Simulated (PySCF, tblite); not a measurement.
# C3H3F2GeSe radical: geometry, infrared bands and EPR parameters

What infrared bands and EPR parameters should C3H3F2GeSe radical (`FC1(F)C=[C][GeH2][Se]1`) show?

Computed with tblite 0.8.0 and PySCF 2.14.0, with density-fitted response routines of our own, on a single molecule in the gas phase. Atoms are numbered from 0 throughout.

### 1 The starting structure

10 atoms, charge 0, multiplicity 2; geometry from: force field or distance geometry start.

Bonds of the start (Å): F0–C1 1.37, C1–F2 1.37, C1–C3 1.51, C3–C4 1.34, C4–Ge5 1.89, Ge5–Se6 2.32, Se6–C1 1.97, C3–H7 1.07, Ge5–H8 1.56, Ge5–H9 1.55.

### 2 Geometry optimisation with GFN2-xTB

The job: settings as JSON, then the geometry in Å.

```
{"job": {"kind": "relax", "xc": "GFN2-xTB", "basis": "xTB"}, "charge": 0, "multiplicity": 2}
F     -2.415700     0.577500     0.612300
C     -1.125100     0.679400     0.155600
F     -0.948800     1.882900    -0.476200
C     -0.854400    -0.433100    -0.827200
C      0.335800    -1.038100    -0.882500
Ge     1.627500    -0.468500     0.370900
Se     0.081700     0.627300     1.715700
H     -1.614700    -0.708000    -1.531600
H      2.313200    -1.665900     1.094300
H      2.609400     0.551100    -0.253800
```

Run with:

```
> OMP_NUM_THREADS=1 python probes_run.py task.json out
```

The driver reads the jobs from task.json and runs them one after another.

Log:

```text
step      E/eV     max force
  0    -609.83378    2.174
  1    -609.91542    1.898
  2    -609.96612    0.435
  3    -609.99221    0.389
  4    -610.00347    0.331
  5    -610.01060    0.239
  6    -610.01513    0.208
  7    -610.01919    0.253
  8    -610.02376    0.284
  9    -610.02780    0.247
 10    -610.03040    0.195
 11    -610.03167    0.128
 12    -610.03243    0.070
 13    -610.03292    0.061
 14    -610.03326    0.063
 15    -610.03368    0.075
 16    -610.03428    0.096
 17    -610.03489    0.082
 18    -610.03533    0.070
 19    -610.03563    0.068
 20    -610.03598    0.062
 21    -610.03655    0.090
 22    -610.03731    0.105
 23    -610.03810    0.088
 24    -610.03883    0.082
 25    -610.03965    0.113
 26    -610.04079    0.119
 27    -610.04239    0.135
 28    -610.04416    0.133
 29    -610.04544    0.087
 30    -610.04615    0.089
 31    -610.04675    0.084
 32    -610.04746    0.077
 33    -610.04831    0.079
 34    -610.04930    0.099
 35    -610.05031    0.098
 36    -610.05119    0.098
 37    -610.05196    0.109
 38    -610.05270    0.078
 39    -610.05346    0.070
 40    -610.05406    0.061
 41    -610.05460    0.058
 42    -610.05498    0.049
 43    -610.05530    0.058
 44    -610.05559    0.041
 45    -610.05588    0.083
 46    -610.05619    0.051
 47    -610.05652    0.046
 48    -610.05690    0.044
 49    -610.05726    0.055
 50    -610.05776    0.064
 51    -610.05832    0.065
 52    -610.05883    0.063
 53    -610.05906    0.059
 54    -610.05935    0.066
 55    -610.05955    0.048
 56    -610.05989    0.031
 57    -610.06016    0.039
 58    -610.06058    0.046
 59    -610.06075    0.029
 60    -610.06082    0.011
 61    -610.06083    0.009
```

Step by step: (not every step is listed)

```tsv
step	energy from step 0 (eV)	largest force (eV/Å)
0	0.0000	2.1741
1	-0.0816	1.8981
2	-0.1323	0.4353
3	-0.1584	0.3889
4	-0.1697	0.3306
5	-0.1768	0.2388
6	-0.1813	0.2077
7	-0.1854	0.2527
8	-0.1900	0.2838
12	-0.1986	0.0704
16	-0.2005	0.0960
20	-0.2022	0.0615
24	-0.2050	0.0817
28	-0.2104	0.1332
32	-0.2137	0.0768
36	-0.2174	0.0976
40	-0.2203	0.0612
44	-0.2218	0.0405
48	-0.2231	0.0444
52	-0.2250	0.0629
56	-0.2261	0.0309
57	-0.2264	0.0386
58	-0.2268	0.0458
59	-0.2270	0.0294
60	-0.2270	0.0106
61	-0.2270	0.0087
```

Distances of close pairs at the start and the end, largest changes first:

```tsv
bond	before (Å)	after (Å)	change (Å)
Ge5–H8	1.558	1.507	-0.051
Ge5–H9	1.547	1.508	-0.040
C4–Ge5	1.888	1.927	+0.039
Ge5–Se6	2.324	2.361	+0.037
C3–C4	1.336	1.300	-0.036
C1–Se6	1.973	2.003	+0.030
F0–C1	1.373	1.350	-0.023
C1–F2	1.371	1.350	-0.020
```

The end geometry stands in the next job.

### 3 Infrared spectrum with GFN2-xTB

The job: settings as JSON, then the geometry in Å.

```
{"job": {"kind": "ir", "xc": "GFN2-xTB", "basis": "xTB"}, "charge": 0, "multiplicity": 2}
F     -2.277729     0.238716     0.808354
C     -1.178506     0.658312     0.146419
F     -1.524826     1.838504    -0.410635
C     -0.795422    -0.343356    -0.932454
C      0.382612    -0.892793    -0.938648
Ge     1.700705    -0.475662     0.403211
Se     0.247758     1.024240     1.504861
H     -1.589329    -0.520857    -1.644970
H      2.102687    -1.678504     1.217672
H      2.940932     0.156055    -0.176338
```

Log:

```text
mode    cm-1     km/mol
  1      27.6      0.01
  2     172.3      4.03
  3     194.5     15.05
  4     235.4      4.68
  5     249.6      1.59
  6     271.1      5.57
  7     374.3     11.49
  8     435.2     29.48
  9     437.4      3.32
 10     474.3      4.34
 11     501.5     30.62
 12     553.7     86.17
 13     579.5     24.74
 14     616.7    116.26
 15     790.1     15.08
 16     810.2    311.06
 17     910.3     33.90
 18    1003.1    243.55
 19    1061.2    177.43
 20    1123.2     69.84
 21    1683.1     53.06
 22    1906.6    165.87
 23    1958.6    407.41
 24    3047.8      0.13
```

Which atoms move in the most intense modes:

```tsv
cm⁻¹	km/mol	atoms
554	86.2	H9 37 %, H8 36 %, C4 14 %
617	116.3	C4 51 %
810	311.1	H9 49 %, H8 49 %
1003	243.6	C1 69 %, F2 15 %, F0 14 %
1061	177.4	C1 67 %, F0 11 %, F2 11 %
1123	69.8	H7 78 %, C1 11 %
1907	165.9	H9 52 %, H8 47 %
1959	407.4	H8 52 %, H9 46 %
```

### 4 g tensor and hyperfine couplings: B3LYP/def2-TZVP-core+pcH-1

Same as in step 3 but for these lines:

```diff
@@ -1,2 +1,2 @@
-{"job": {"kind": "ir", "xc": "GFN2-xTB", "basis": "xTB"}, "charge": 0, "multiplicity": 2}
+{"job": {"kind": "epr", "basis": "pcH-1"}, "charge": 0, "multiplicity": 2}
 F     -2.277729     0.238716     0.808354
```

Method: UKS B3LYP, def2-TZVP-core on Ge Se, pcH-1 on C F H, non-relativistic, mean-field spin-orbit, GIAO.

Log:

```text
UKS, coarse grid
  cycle   1  E = -4794.21053701  |g| = 2.02e+00
  cycle   2  E = -4794.01852210  |g| = 1.36e+00
  cycle   3  E = -4794.26896438  |g| = 6.97e-01
  cycle   4  E = -4794.39926263  |g| = 1.70e-01
  cycle   5  E = -4794.40768829  |g| = 5.18e-02
  cycle   6  E = -4794.40878866  |g| = 1.83e-02
  cycle   7  E = -4794.40893586  |g| = 5.78e-03
  cycle   8  E = -4794.40896089  |g| = 1.51e-03
  cycle   9  E = -4794.40896385  |g| = 1.24e-03
  cycle  10  E = -4794.40896701  |g| = 7.41e-04
UKS, final grid
  cycle   1  E = -4794.40904279  |g| = 5.21e-04
  cycle   2  E = -4794.40904286  |g| = 7.36e-04
  cycle   3  E = -4794.40904314  |g| = 1.51e-04
  cycle   4  E = -4794.40904322  |g| = 1.40e-04
  cycle   5  E = -4794.40904324  |g| = 5.59e-05
  cycle   6  E = -4794.40904325  |g| = 3.63e-05
  cycle   7  E = -4794.40904325  |g| = 2.75e-06
E = -4794.40904325 Eh   <S^2> = 0.7591 (exact 0.7500)
g shifts (ppm)      1          2          3
  rmc          -178       -178       -178
  gc             27          9         27
  oz_so       -4720       7924       9607
  total       -4866       7755       9461
hyperfine (MHz)  atom isotope    a_iso     a_fc   dipolar eigenvalues
    0   19F       0.23       1.37    -16.09    -13.56     29.65
    1   13C     148.43     148.84     -6.90     -5.50     12.41
    2   19F       0.08       1.21    -15.96    -13.43     29.39
    3   13C      -3.57      -3.59    -17.27      2.29     14.98
    4   13C     332.19     332.79    -74.99    -57.25    132.25
    5  73Ge     -25.04     -25.28     -7.59      2.57      5.02
    6  77Se     -21.08     -23.81    -45.37    -40.23     85.60
    7    1H      79.40      79.41     -5.59     -4.33      9.93
    8    1H      -2.74      -2.73     -3.08     -2.12      5.20
    9    1H      -2.65      -2.64     -3.08     -2.12      5.20
```

It took 4.4 min on 1 thread of Intel Xeon at 2.60GHz, shared host; peak memory 1.3 GiB.

Principal g values 1.99745, 2.01007, 2.01178; g(iso) = 2.00644, against 2.00232 for a free electron.

Mean a(iso) over the nuclei that a row names, and the largest dipolar term of the row (other rows stand at the frozen geometry):

```tsv
nuclei	isotope	a(iso) (MHz)	a(iso) (G, at g = 2.0023)	largest dipolar term (MHz)
C4	13C	332.2	118.5	132.2
C1	13C	148.4	53.0	12.4
H7	1H	79.4	28.3	9.9
Ge5	73Ge	-25.0	-8.9	-7.6
Se6	77Se	-21.1	-7.5	85.6
C3	13C	-3.6	-1.3	-17.3
H8, H9	1H	-2.7	-1.0	5.2
F0, F2	19F	0.2	0.1	29.6
```

Mulliken spin populations:

```tsv
atom	value (e)
F0	0.00
C1	0.07
F2	0.00
C3	-0.14
C4	0.95
Ge5	0.01
Se6	0.08
H7	0.03
H8	0.00
H9	0.00
```

In first order the couplings over 0.8 MHz of 1H give 6 distinct lines over 30.3 G, if the averaged nuclei exchange fast; the same motion can average rows kept apart here too.

Orbitals, density, ELF and potential are computed afterwards from the orbital file.

ELF in a plane through or near 6 of the atoms.

Ten even steps from ' ' (0.00) to '@' (1.00):
```
                                                        
                        ..::....                        
                    ..--==**++==::                      
                    ::**##%%%%**==..                    
                  ..==**==--==##++..                    
                ..::++::--**--====                      
              ..::==**::--++--==++..                    
            ..::::--####--..--%%%%==::..                
          ..::::..::::****==**%%--..==::                
          ::--..**++++::--..::**--::--::                
          ::--..++**--==**::--##@@%%--                  
          ..::::....==%%##++##----**==..                
              ..::==%%##++::%%--==%%@@@@++              
                ..==%%%%==--##++##@@@@@@@@--            
                ..==%%@@@@%%==::++@@@@@@@@::            
                ..==##%%%%##::  ..##@@@@**              
                    --++++--        ..                  
                                                        
                                                        
                                                        
```
The map spans 10.6 Å across and 8.9 Å up, centred on the molecule. Atoms in the plane (x, y in Å): C1 (1.3, 0.5), C3 (0.8, -1.0), C4 (-0.4, -1.3), Ge5 (-1.8, 0.1), Se6 (-0.2, 1.8), H7 (1.7, -1.7).

On the surface of density 0.002 e/bohr³ the electrostatic potential runs from -0.68 V near F2 to 1.70 V near Ge5.

The spin density lies nearest to C4 71 %; Se6 7 %; C3 7 % (beta excess).

### 5 Summary of results

| quantity | value |
| --- | --- |
| strongest single infrared mode (GFN2-xTB) | 1959 cm⁻¹, 407 km/mol |
| zero-point energy (GFN2-xTB) | 27.8 kcal/mol |
| g(iso) (B3LYP) | 2.00644 |
| ⟨S²⟩ | 0.759 (exact 0.75) |
| largest a(iso) (averaged by class) | 13C on C4, 332.2 MHz |
| potential on the surface of density 0.002 e/bohr³, 1st and 99th percentile | -0.68 V and 1.70 V |

**Reading.** The optimisation took 61 steps and gained 0.227 eV; among the close pairs (by a distance rule), Ge5–H8 changed most, from 1.558 to 1.507 Å. No mode is imaginary among the 24: a minimum at this level. The strongest single mode, at 1959 cm⁻¹, moves mainly H8 and H9. Unscaled tight-binding wavenumbers are off by several per cent, some by more. Its intensities can rank the bands wrongly. Most of the unpaired spin sits on C4 (0.95 e). The isotropic g lies 4.1 ppt above the free-electron value. The hyperfine terms hold no scalar relativity, which the heavier nuclei need. The conformer search found further structures of the same energy, which may be mirror or relabelled copies of this one.
